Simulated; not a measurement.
**Alloy of SnO2 and TiO2 (21 of 24 Sn sites exchanged), 72 atoms**

Aim: relax the alloy cell and compare the gap by PBEsol and r²SCAN.

Method: density functional theory, PAW datasets, plane waves.

### Step 1. Starting point

72 atoms (21 Ti, 3 Sn, 48 O); a = 9.225 Å, b = 9.225 Å, c = 8.915 Å, α = 90.00°, β = 90.00°, γ = 90.00°. All atoms were shaken off their sites by about 0.02 Å along each axis.

The runs, in order: (2) PBEsol cell relaxation at the single k point (¼, ¼, ¼), on 1 × NVIDIA GB300 Max-Q with 8 threads of Arm Neoverse-V2; (3) r²SCAN single point at the single k point (¼, ¼, ¼), on 1 × NVIDIA GB300 Max-Q with 8 threads of Arm Neoverse-V2.

### Step 2. Relaxing cell and atoms with PBEsol

The input, in.yaml:

```yaml
crystal:
  lattice:
    - [9.225460, 0.000000, 0.000000]
    - [0.000000, 9.225460, 0.000000]
    - [0.000000, 0.000000, 8.914975]
  atoms:
    - { symbol: Ti, position: [0.999802, 0.995683, 0.998340] }
    - { symbol: Ti, position: [0.000586, 0.997734, 0.332849] }
    - { symbol: Ti, position: [0.998720, 0.002394, 0.667356] }
    - { symbol: Ti, position: [0.997087, 0.501013, 0.001160] }
    - { symbol: Ti, position: [0.998161, 0.500439, 0.670371] }
    - { symbol: Ti, position: [0.497198, 0.000564, 0.997449] }
    - { symbol: Ti, position: [0.497387, 0.004066, 0.334167] }
    - { symbol: Ti, position: [0.499945, 0.001447, 0.663819] }
    - { symbol: Ti, position: [0.504611, 0.502283, 0.996073] }
    - { symbol: Ti, position: [0.502450, 0.497352, 0.333781] }
    - { symbol: Ti, position: [0.501804, 0.497424, 0.666552] }
    - { symbol: Ti, position: [0.249038, 0.250382, 0.167013] }
    - { symbol: Ti, position: [0.250813, 0.249042, 0.501037] }
    - { symbol: Ti, position: [0.245844, 0.752452, 0.166356] }
    - { symbol: Ti, position: [0.247902, 0.752857, 0.499147] }
    - { symbol: Ti, position: [0.250263, 0.749452, 0.834996] }
    - { symbol: Ti, position: [0.752558, 0.252353, 0.165203] }
    - { symbol: Ti, position: [0.748963, 0.250208, 0.502046] }
    - { symbol: Ti, position: [0.755929, 0.249581, 0.835679] }
    - { symbol: Ti, position: [0.748142, 0.750216, 0.166004] }
    - { symbol: Ti, position: [0.750835, 0.750200, 0.833398] }
    - { symbol: Sn, position: [0.998127, 0.497382, 0.336019] }
    - { symbol: Sn, position: [0.252717, 0.251822, 0.827867] }
    - { symbol: Sn, position: [0.746664, 0.751134, 0.499411] }
    - { symbol: O, position: [0.151709, 0.154739, 0.000448] }
    - { symbol: O, position: [0.153625, 0.151778, 0.333694] }
    - { symbol: O, position: [0.153395, 0.151768, 0.666197] }
    - { symbol: O, position: [0.152659, 0.654077, 0.995375] }
    - { symbol: O, position: [0.152913, 0.649450, 0.333403] }
    - { symbol: O, position: [0.150230, 0.650770, 0.666755] }
    - { symbol: O, position: [0.651916, 0.152484, 0.000601] }
    - { symbol: O, position: [0.651711, 0.150550, 0.334358] }
    - { symbol: O, position: [0.651202, 0.153421, 0.669774] }
    - { symbol: O, position: [0.653809, 0.653082, 0.999175] }
    - { symbol: O, position: [0.651139, 0.654703, 0.329796] }
    - { symbol: O, position: [0.654515, 0.650710, 0.666843] }
    - { symbol: O, position: [0.348856, 0.353090, 0.997715] }
    - { symbol: O, position: [0.345982, 0.346386, 0.335936] }
    - { symbol: O, position: [0.344690, 0.347445, 0.668856] }
    - { symbol: O, position: [0.349070, 0.845742, 0.000890] }
    - { symbol: O, position: [0.347412, 0.846964, 0.333874] }
    - { symbol: O, position: [0.349393, 0.847219, 0.667463] }
    - { symbol: O, position: [0.846339, 0.344466, 0.001146] }
    - { symbol: O, position: [0.848732, 0.349644, 0.336862] }
    - { symbol: O, position: [0.848219, 0.347519, 0.662245] }
    - { symbol: O, position: [0.846489, 0.848199, 0.003179] }
    - { symbol: O, position: [0.842516, 0.845446, 0.331099] }
    - { symbol: O, position: [0.850231, 0.853459, 0.664411] }
    - { symbol: O, position: [0.098526, 0.402898, 0.165890] }
    - { symbol: O, position: [0.102285, 0.397125, 0.499367] }
    - { symbol: O, position: [0.098762, 0.403437, 0.836001] }
    - { symbol: O, position: [0.098390, 0.903189, 0.167120] }
    - { symbol: O, position: [0.092356, 0.899890, 0.497422] }
    - { symbol: O, position: [0.099811, 0.898373, 0.830651] }
    - { symbol: O, position: [0.596400, 0.404850, 0.167461] }
    - { symbol: O, position: [0.598199, 0.403912, 0.499061] }
    - { symbol: O, position: [0.599582, 0.403888, 0.832340] }
    - { symbol: O, position: [0.600242, 0.904451, 0.170633] }
    - { symbol: O, position: [0.596646, 0.899815, 0.497042] }
    - { symbol: O, position: [0.596700, 0.903537, 0.836140] }
    - { symbol: O, position: [0.401119, 0.097390, 0.170686] }
    - { symbol: O, position: [0.403801, 0.093614, 0.496831] }
    - { symbol: O, position: [0.400719, 0.097766, 0.832728] }
    - { symbol: O, position: [0.402511, 0.596803, 0.166616] }
    - { symbol: O, position: [0.401662, 0.594493, 0.497542] }
    - { symbol: O, position: [0.401233, 0.598483, 0.831034] }
    - { symbol: O, position: [0.905397, 0.098304, 0.170874] }
    - { symbol: O, position: [0.900771, 0.094334, 0.499578] }
    - { symbol: O, position: [0.901820, 0.099535, 0.836775] }
    - { symbol: O, position: [0.902004, 0.593758, 0.164663] }
    - { symbol: O, position: [0.904388, 0.596988, 0.502573] }
    - { symbol: O, position: [0.902728, 0.599631, 0.834282] }
  symmetry: { detect: false }
kpoints:
  mp_grid: { grid: [1, 1, 1], shift: [0.25, 0.25, 0.25] }
hamiltonian:
  xc: pbesol
scf:
  occupations: { method: fermi_dirac, width: 0.01 }
relax:
  f_tol: 0.03
  max_steps: 80
  escape_saddle: false
  adjacent_minimum: "off"
  cell: { fix: [alpha, beta, gamma] }
output:
  forces: true
  eigenvalues: true
  populations: true
```

Command:

```sh
dft run in.yaml --threads 8 --pin off --max-ram 118750MiB --runs-dir r --events-out ev --progress --plain --backend cuda --devices 0,
```

The log of this run was not kept. Its report gave:

```csv
item,value
plane waves,15001
k points,1
bands,363
electrons,582
SCF iterations of the last step,6
free energy (eV),-96809.4626
E at zero smearing (eV),-96809.4626
Fermi energy (eV),10.017
largest force (eV/Å),0.030 on atom 66
pressure (GPa),0.02
```

Run time: 11 s. Hardware: 1 × NVIDIA GB300 Max-Q with 8 threads of Arm Neoverse-V2, shared host; peak host memory 1.8 GiB.

The walk (solves on a freshly chosen basis count as rows, and their energies jump a little):

```csv
accepted step,energy change (eV),largest force component (eV/Å),SCF cycles,pressure (GPa)
1,0.000,3.185,12,1.58
2,-1.919,0.804,8,-0.25
3,-2.142,0.247,7,0.21
4,-2.174,0.185,7,0.33
5,-2.197,0.155,7,-0.52
6,-2.239,0.070,9,-0.32
7,-2.249,0.025,13,-0.03
8,-2.269,0.025,6,0.02
```

Largest shifts, less the median shift:

```csv
atom,shift (Å),dx,dy,dz
Ti15,0.156,0.153,-0.019,-0.025
Ti17,0.154,-0.030,-0.148,0.034
Ti14,0.145,0.068,-0.117,-0.051
Ti21,0.128,-0.095,0.077,0.039
Ti5,0.127,0.071,0.099,0.037
Ti18,0.122,0.113,-0.035,0.030
O39,0.119,0.077,0.016,-0.090
O48,0.117,-0.001,-0.016,0.116
```

|  | before | after | change |
| --- | --- | --- | --- |
| a (Å) | 9.225 | 9.246 | +0.23 % |
| b (Å) | 9.225 | 9.246 | +0.22 % |
| c (Å) | 8.915 | 8.926 | +0.13 % |
| volume (Å³/atom) | 10.538 | 10.599 | +0.58 % |

Bonds in the relaxed cell, counted within a distance cut:

```csv
pair,count,mean (Å),spread (Å),least,most
O–Sn,18,2.045,0.007,2.029,2.055
O–Ti,126,1.962,0.059,1.876,2.131
```

At the single k point (¼, ¼, ¼) the filled levels end at 8.907 eV and the empty ones begin at 11.127 eV, a spacing of 2.22 eV.

### Step 3. Single point with r²SCAN

The input, in.yaml:

```yaml
crystal:
  lattice:
    - [9.246377, 0.000000, 0.000000]
    - [0.000000, 9.245854, 0.000000]
    - [0.000000, 0.000000, 8.926281]
  atoms:
    - { symbol: Ti, position: [0.008571, 0.000355, 0.000179] }
    - { symbol: Ti, position: [0.999499, 0.991624, 0.331850] }
    - { symbol: Ti, position: [0.005099, 0.994153, 0.666419] }
    - { symbol: Ti, position: [0.986132, 0.497516, 0.995270] }
    - { symbol: Ti, position: [0.004985, 0.511756, 0.674188] }
    - { symbol: Ti, position: [0.497527, 0.997979, 0.003828] }
    - { symbol: Ti, position: [0.496061, 0.004794, 0.331908] }
    - { symbol: Ti, position: [0.497790, 0.006442, 0.663771] }
    - { symbol: Ti, position: [0.500821, 0.491593, 0.998823] }
    - { symbol: Ti, position: [0.508699, 0.500803, 0.331016] }
    - { symbol: Ti, position: [0.504299, 0.494447, 0.664705] }
    - { symbol: Ti, position: [0.247597, 0.253841, 0.175797] }
    - { symbol: Ti, position: [0.245143, 0.253315, 0.496290] }
    - { symbol: Ti, position: [0.252329, 0.740415, 0.160351] }
    - { symbol: Ti, position: [0.263567, 0.751406, 0.496083] }
    - { symbol: Ti, position: [0.257788, 0.744091, 0.832421] }
    - { symbol: Ti, position: [0.748466, 0.237015, 0.168738] }
    - { symbol: Ti, position: [0.760286, 0.247012, 0.505057] }
    - { symbol: Ti, position: [0.755709, 0.242321, 0.833263] }
    - { symbol: Ti, position: [0.748414, 0.752958, 0.156337] }
    - { symbol: Ti, position: [0.739724, 0.759129, 0.837452] }
    - { symbol: Sn, position: [0.000946, 0.499018, 0.332028] }
    - { symbol: Sn, position: [0.249897, 0.250096, 0.833539] }
    - { symbol: Sn, position: [0.747092, 0.752346, 0.501322] }
    - { symbol: O, position: [0.150668, 0.147932, 0.008574] }
    - { symbol: O, position: [0.151546, 0.154561, 0.333593] }
    - { symbol: O, position: [0.150215, 0.147707, 0.658628] }
    - { symbol: O, position: [0.152732, 0.655442, 0.999796] }
    - { symbol: O, position: [0.157809, 0.656251, 0.333600] }
    - { symbol: O, position: [0.153491, 0.654248, 0.667438] }
    - { symbol: O, position: [0.652393, 0.150542, 0.999454] }
    - { symbol: O, position: [0.649084, 0.153079, 0.332832] }
    - { symbol: O, position: [0.651505, 0.152664, 0.667734] }
    - { symbol: O, position: [0.650399, 0.654861, 0.999495] }
    - { symbol: O, position: [0.651134, 0.649164, 0.323911] }
    - { symbol: O, position: [0.647701, 0.650425, 0.677277] }
    - { symbol: O, position: [0.352150, 0.349028, 0.008674] }
    - { symbol: O, position: [0.345224, 0.348374, 0.333801] }
    - { symbol: O, position: [0.352141, 0.349848, 0.658516] }
    - { symbol: O, position: [0.349052, 0.847096, 0.999546] }
    - { symbol: O, position: [0.346900, 0.850936, 0.333843] }
    - { symbol: O, position: [0.347371, 0.848867, 0.667648] }
    - { symbol: O, position: [0.844098, 0.348168, 0.000180] }
    - { symbol: O, position: [0.843676, 0.342251, 0.333165] }
    - { symbol: O, position: [0.845743, 0.345323, 0.667268] }
    - { symbol: O, position: [0.844713, 0.849486, 0.998992] }
    - { symbol: O, position: [0.850704, 0.848751, 0.324679] }
    - { symbol: O, position: [0.849294, 0.852362, 0.677076] }
    - { symbol: O, position: [0.100376, 0.399103, 0.155464] }
    - { symbol: O, position: [0.100435, 0.399770, 0.509885] }
    - { symbol: O, position: [0.093467, 0.406517, 0.834309] }
    - { symbol: O, position: [0.096926, 0.903626, 0.167172] }
    - { symbol: O, position: [0.094604, 0.901649, 0.499132] }
    - { symbol: O, position: [0.098024, 0.904849, 0.834733] }
    - { symbol: O, position: [0.596373, 0.402557, 0.166749] }
    - { symbol: O, position: [0.598199, 0.405461, 0.498798] }
    - { symbol: O, position: [0.594954, 0.401774, 0.834579] }
    - { symbol: O, position: [0.596296, 0.903783, 0.167915] }
    - { symbol: O, position: [0.592089, 0.907726, 0.499425] }
    - { symbol: O, position: [0.595916, 0.903624, 0.833124] }
    - { symbol: O, position: [0.401927, 0.097150, 0.164943] }
    - { symbol: O, position: [0.402186, 0.098430, 0.500536] }
    - { symbol: O, position: [0.405996, 0.094034, 0.834560] }
    - { symbol: O, position: [0.402152, 0.598607, 0.167047] }
    - { symbol: O, position: [0.405698, 0.601485, 0.499372] }
    - { symbol: O, position: [0.399326, 0.595247, 0.834668] }
    - { symbol: O, position: [0.900398, 0.097319, 0.166955] }
    - { symbol: O, position: [0.899343, 0.094847, 0.499246] }
    - { symbol: O, position: [0.904626, 0.100644, 0.835256] }
    - { symbol: O, position: [0.899107, 0.601868, 0.157350] }
    - { symbol: O, position: [0.902183, 0.596816, 0.508703] }
    - { symbol: O, position: [0.901568, 0.598377, 0.833223] }
  symmetry: { detect: false }
kpoints:
  mp_grid: { grid: [1, 1, 1], shift: [0.25, 0.25, 0.25] }
hamiltonian:
  xc: r2scan
scf:
  occupations: { method: fermi_dirac, width: 0.01 }
output:
  forces: true
  eigenvalues: true
  populations: true
  eigenstates: { kpoints: [[0.25, 0.25, 0.25]], e_range: [-6.0, 6.0], localisation: true }
```

Command:

```sh
dft run in.yaml --threads 8 --pin off --max-ram 118750MiB --runs-dir r --events-out ev --progress --plain --backend cuda --devices 0,
```

Only the run's report was kept, not its log:

```csv
item,value
plane waves,19381
k points,1
bands,363
electrons,582
SCF iterations,11
free energy (eV),-98099.7402
E at zero smearing (eV),-98099.7402
Fermi energy (eV),9.993
largest force (eV/Å),0.203 on atom 49
```

It took 4.9 s on 1 × NVIDIA GB300 Max-Q with 8 threads of Arm Neoverse-V2, shared host; peak host memory 3 GiB.

Top filled level 8.678 eV, lowest empty level 11.308 eV: 2.63 eV apart at the single k point (¼, ¼, ¼).

Frontier states and how far they spread:

```csv
level (eV),spin,filling,atoms sharing it,main element,its share,largest atom
0.00,both,2.00,48.0,O,0.97,–
2.63,both,0.00,25.8,Ti,0.80,–
2.74,both,0.00,23.4,Ti,0.83,–
2.75,both,0.00,26.2,Ti,0.84,–
2.80,both,0.00,18.7,Ti,0.77,Ti6 (0.11)
2.85,both,0.00,19.7,Ti,0.82,Ti7 (0.14)
2.89,both,0.00,20.8,Ti,0.79,Ti20 (0.11)
2.93,both,0.00,25.5,Ti,0.82,–
```


### Step 4. What came out

```
             level         time  top filled to lowest empty (eV)
PBEsol, relaxation   11 s (GPU)                             2.22
            r²SCAN  4.9 s (GPU)                             2.63
```

```
     quantity                                                                      value
   relaxation                                           8 recorded steps, 2.27 eV gained
largest shift                                             0.16 Å (Ti15 and others alike)
 relaxed cell  a = 9.246 Å, b = 9.246 Å, c = 8.926 Å, α = 90.00°, β = 90.00°, γ = 90.00°
   mean bonds                                                   O–Sn 2.045, O–Ti 1.962 Å
```

**Reading.** The relaxation lowers the energy by 2.27 eV; the largest shift is 0.16 Å (Ti15 and others alike), while the volume changes by +0.6 %. The mean lengths of the listed bonds run from O–Ti 1.96 Å to O–Sn 2.05 Å. With one k point the spacing samples only the states that fold onto it, so it can exceed the gap over the zone.
